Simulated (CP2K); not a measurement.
# C2H7FO2Si (SMILES OC(O)(F)C[SiH3]) at PM6

What is the energy change on altering one bond length of C2H7FO2Si at PM6? 

The calculation is run with CP2K 2026.2.

3 further runs of the same task are left out: 2 that didn't finish, 1 set aside as unsound or not needed.

## (1) The structure to begin with

The species is C2H7FO2Si (13 atoms), meant as a singlet with charge 0. SMILES: `OC(O)(F)C[SiH3]`. The shape comes from a force field and isn't a relaxed structure. This is one conformer, not always the lowest.

Bond lengths: O1–C2 1.398 Å, C2–O3 1.377 Å, C2–F4 1.275 Å, C2–C5 1.495 Å, C5–Si6 1.857 Å, O1–H7 0.974 Å, O3–H8 0.923 Å, C5–H9 1.097 Å, C5–H10 1.112 Å, Si6–H11 1.493 Å, Si6–H12 1.507 Å, Si6–H13 1.486 Å. Some angles: O1–C2–O3 106.6°, O1–C2–F4 106.0°, O1–C2–C5 110.8°, O3–C2–F4 105.2°, O3–C2–C5 113.9°, F4–C2–C5 113.8°, C2–C5–Si6 115.7°, C2–O1–H7 103.0°, C2–O3–H8 106.8°, C2–C5–H9 112.5°.

## (2) Energy and forces at PM6

File molecule.inp:

```
&GLOBAL
  PROJECT molecule
  RUN_TYPE ENERGY_FORCE
  PRINT_LEVEL MEDIUM
&END

&FORCE_EVAL
  METHOD QS
  &DFT
    CHARGE 0
    MULTIPLICITY 1
    ! Quickstep
    &QS
      METHOD PM6
      EPS_DEFAULT 1.0E-10
      &SE
        &COULOMB
          CUTOFF [angstrom] 50
          RC_RANGE [angstrom] 0
        &END
        &EXCHANGE
          CUTOFF [angstrom] 50
          RC_RANGE [angstrom] 0
        &END
      &END
    &END
    &POISSON
      PERIODIC NONE
      POISSON_SOLVER ANALYTIC
    &END
    ! self-consistent field
    &SCF
      SCF_GUESS ATOMIC
      EPS_SCF 1.0E-07
      MAX_SCF 150
      &DIAGONALIZATION
        ALGORITHM STANDARD
      &END
      &MIXING
        METHOD DIRECT_P_MIXING
        ALPHA 0.4
      &END
    &END
    &PRINT
      &MOMENTS
        PERIODIC F
        REFERENCE COM
        MAX_MOMENT 1
      &END
      &MO ON
        ENERGIES T
        OCCUPATION_NUMBERS T
        NDIGITS 6
        &EACH
          QS_SCF 0
        &END
        ADD_LAST NUMERIC
      &END
      &HIRSHFELD OFF
      &END
    &END
  &END
  &SUBSYS
    &CELL
      ABC [angstrom] 19.4 19.8 21.5
      PERIODIC NONE
    &END
    &COORD
      O     11.078300    10.408800     8.743000
      C     10.471800     9.847700     9.870200
      O     11.205600     8.729600    10.197600
      F      9.343800     9.403300     9.476500
      C     10.373200    10.851600    10.973700
      Si     9.433300    10.305100    12.478800
      H     10.491000    10.131100     8.017300
      H     10.814800     8.016500     9.761500
      H      9.892300    11.783500    10.651500
      H     11.381900    11.161600    11.323500
      H      8.018100     9.963800    12.148100
      H     10.073700     9.102700    13.122700
      H      9.348500    11.397400    13.482700
    &END
  &END
  ! extra output
  &PRINT
    &FORCES ON
    &END
  &END
&END
```

Command:

```sh
OMP_NUM_THREADS=1 cp2k.psmp molecule.inp > molecule.out
```

The log of the run:

```text
CP2K| version string:                                       CP2K version 2026.2
[...]
 GLOBAL| Method name                                                        CP2K
[...]
 GLOBAL| Run type                                                   ENERGY_FORCE
[...]
                             - Atoms:                                         13
[...]
                             - Spherical basis functions:                     36
[...]
 Number of electrons:                                                         38
[...]
     1 P_Mix/Diag. 0.40E+00    0.0     0.74657442       -45.5884597991 -4.56E+01
[...]
    21 DIIS/Diag.  0.80E-07    0.0     0.00000006       -53.9425021482 -3.13E-13
  *** SCF run converged in    21 steps ***
  Core-core repulsion energy [eV]:                           3531.19276938768326
  Core Hamiltonian energy [eV]:                             -2440.86770286442879
  Two-electron integral energy [eV]:                        -5116.35039732301084
  Electronic energy [eV]:                                   -4999.04290152593330
  Total energy [eV]:                                        -1467.85013213825096
  Atomic reference energy [eV]:                              1461.29345824300503
  Heat of formation [kcal/mol]:                              -151.20050395906708
[...]
 SE_DIPOLE| Moment [Debye]          1.60667378      -0.25015797       0.06987879
 SE_DIPOLE| Derivative [a.u.]       0.00000000       0.00000000       0.00000000
 ENERGY| Total FORCE_EVAL ( QS ) energy [hartree]            -53.942502148217244
 FORCES| Atomic forces [hartree/bohr]
 FORCES|   Atom     x               y               z               |f|
 FORCES|      1 -3.81629099E-03  6.62228262E-03 -1.48777513E-02   1.67262126E-02
 FORCES|      2  6.45981620E-02  5.95896107E-02  4.88690330E-02   1.00558573E-01
 FORCES|      3  2.04427598E-02 -7.88024318E-03  1.97945787E-02   2.95267676E-02
 FORCES|      4 -9.54251092E-02 -3.03266533E-02 -3.04063003E-02   1.04643205E-01
 FORCES|      5  2.90500043E-03 -1.28043702E-03  1.01350933E-02   1.06206715E-02
 FORCES|      6 -1.23899760E-02 -1.31061887E-02  2.21434109E-02   2.85589624E-02
 FORCES|      7  9.50918893E-03  7.44721398E-03 -2.85007892E-02   3.09544933E-02
 FORCES|      8  4.17005893E-03 -4.05969076E-02 -9.21064837E-03   4.18369973E-02
 FORCES|      9 -2.30247823E-03  1.08055081E-02 -8.80963517E-03   1.41304665E-02
 FORCES|     10  7.49817515E-03  9.11340376E-04 -1.63766785E-03   7.72885036E-03
 FORCES|     11  4.03313610E-03  3.36249337E-04 -1.48042775E-03   4.30939865E-03
 FORCES|     12 -2.58356121E-03  6.85696553E-03 -3.73316461E-03   8.22370250E-03
 FORCES|     13  3.36093433E-03  6.21259078E-04 -2.28573129E-03   4.11174050E-03
[...]
```

Run time: 0.88 s. Hardware: 1 thread of Intel Xeon 6975P-C (Granite Rapids), shared host; peak memory 0.19 GiB.

## (3) The distorted shape, same level

File calc.inp:

```
&FORCE_EVAL
  METHOD Quickstep
  &DFT
    CHARGE 0
    MULTIPLICITY 1
    &QS
      METHOD PM6
      EPS_DEFAULT 1.0E-10
      &SE
        &COULOMB
          CUTOFF [angstrom] 50
          RC_RANGE [angstrom] 0
        &END
        &EXCHANGE
          CUTOFF [angstrom] 50
          RC_RANGE [angstrom] 0
        &END
      &END
    &END
    &POISSON
      PERIODIC NONE
      POISSON_SOLVER ANALYTIC
    &END
    &SCF
      SCF_GUESS ATOMIC
      EPS_SCF 1.0E-07
      MAX_SCF 150
      &DIAGONALIZATION
        ALGORITHM STANDARD
      &END
      &MIXING
        METHOD DIRECT_P_MIXING
        ALPHA 0.4
      &END
    &END
    &PRINT
      &MOMENTS
        PERIODIC F
        REFERENCE COM
        MAX_MOMENT 1
      &END
      &MO ON
        ENERGIES T
        OCCUPATION_NUMBERS T
        NDIGITS 6
        &EACH
          QS_SCF 0
        &END
        ADD_LAST NUMERIC
      &END
      &HIRSHFELD OFF
      &END
    &END
  &END
  &SUBSYS
    &CELL
      ABC [angstrom] 19.4 20 21.5
      PERIODIC NONE
    &END
    &COORD
      O     11.078300    10.415592     8.743000
      C     10.471800     9.854492     9.870200
      O     11.205600     8.736392    10.197600
      F      9.343800     9.410092     9.476500
      C     10.373200    10.858392    10.973700
      Si     9.433300    10.311892    12.478800
      H     10.491000    10.137892     8.017300
      H     10.814800     8.023292     9.761500
      H      9.796102    11.976708    10.587048
      H     11.381900    11.168392    11.323500
      H      8.018100     9.970592    12.148100
      H     10.073700     9.109492    13.122700
      H      9.348500    11.404192    13.482700
    &END
  &END
  &PRINT
    &FORCES ON
    &END
  &END
&END

&GLOBAL
  PROJECT calc
  RUN_TYPE ENERGY_FORCE
  PRINT_LEVEL MEDIUM
&END
```

Command:

```sh
OMP_NUM_THREADS=1 cp2k.psmp calc.inp > calc.out
```

The log of the run:

```text
CP2K| version string:                                       CP2K version 2026.2
[...]
 GLOBAL| Method name                                                        CP2K
[...]
 GLOBAL| Run type                                                   ENERGY_FORCE
[...]
                             - Atoms:                                         13
[...]
                             - Spherical basis functions:                     36
[...]
 Number of electrons:                                                         38
[...]
     1 P_Mix/Diag. 0.40E+00    0.0     0.73757937       -45.6805659773 -4.57E+01
[...]
    20 DIIS/Diag.  0.29E-07    0.0     0.00000004       -53.9282871480 -9.95E-14
  *** SCF run converged in    20 steps ***
  Core-core repulsion energy [eV]:                           3518.07635943938840
  Core Hamiltonian energy [eV]:                             -2439.00407457395067
  Two-electron integral energy [eV]:                        -5093.07121435124191
  Electronic energy [eV]:                                   -4985.53968174957117
  Total energy [eV]:                                        -1467.46332231018300
  Atomic reference energy [eV]:                              1461.29345824300503
  Heat of formation [kcal/mol]:                              -142.28045671032442
[...]
 SE_DIPOLE| Moment [Debye]          1.71379514      -0.58232563       0.22532806
 SE_DIPOLE| Derivative [a.u.]       0.00000000       0.00000000       0.00000000
 ENERGY| Total FORCE_EVAL ( QS ) energy [hartree]            -53.928287147976548
 FORCES| Atomic forces [hartree/bohr]
 FORCES|   Atom     x               y               z               |f|
 FORCES|      1 -4.02596491E-03  6.88325928E-03 -1.57159851E-02   1.76232755E-02
 FORCES|      2  6.19751685E-02  6.77489991E-02  5.24990525E-02   1.05768610E-01
 FORCES|      3  2.05168070E-02 -7.81078769E-03  1.98817279E-02   2.96180836E-02
 FORCES|      4 -9.55164903E-02 -3.01663307E-02 -3.05653031E-02   1.04726526E-01
 FORCES|      5 -2.76675943E-02  5.57220977E-02 -8.46759210E-03   6.27865277E-02
 FORCES|      6 -1.00462509E-02 -7.68564210E-03  1.44665612E-02   1.92165982E-02
 FORCES|      7  9.77637458E-03  7.32815753E-03 -2.84049180E-02   3.09211701E-02
 FORCES|      8  4.11337093E-03 -4.04449462E-02 -9.16878437E-03   4.16746938E-02
 FORCES|      9  3.31590014E-02 -6.22953806E-02  1.63531482E-02   7.24407294E-02
 FORCES|     10  3.16850329E-03  3.01465262E-03 -3.77989052E-03   5.78058093E-03
 FORCES|     11  3.90144361E-03  2.93755581E-04 -1.24598339E-03   4.10609659E-03
 FORCES|     12 -2.56864455E-03  6.86964630E-03 -3.74772588E-03   8.23622634E-03
 FORCES|     13  3.21427574E-03  5.42519224E-04 -2.10430741E-03   3.87994914E-03
[...]
```

Wall time 0.9 s (1 thread of Intel Xeon 6975P-C (Granite Rapids), shared host); peak memory 0.19 GiB.

## (4) Summary of results

Level: PM6.

```
                                                         quantity            value
                                        first shape: total energy     -53.94250 Eh
                                       first shape: dipole moment           1.63 D
                                         first shape: HOMO energy        -11.38 eV
           first shape: heat of formation at this unrelaxed shape  -151.2 kcal/mol
                            first shape: largest force on an atom       5.381 eV/Å
                                    distorted shape: total energy     -53.92829 Eh
                                   distorted shape: dipole moment           1.82 D
                                     distorted shape: HOMO energy        -11.24 eV
       distorted shape: heat of formation at this unrelaxed shape  -142.3 kcal/mol
                        distorted shape: largest force on an atom       5.439 eV/Å
energy change with the C5–H9 bond stretched from 1.097 to 1.317 Å         0.387 eV
```

With the C5–H9 bond stretched from 1.097 to 1.317 Å the energy rises by 0.39 eV (37.3 kJ/mol). The first shape isn't relaxed at this level, so the change isn't measured from a minimum. The largest force (first shape) is 5.38 eV/Å: the shape isn't a stationary point for this species at this level.
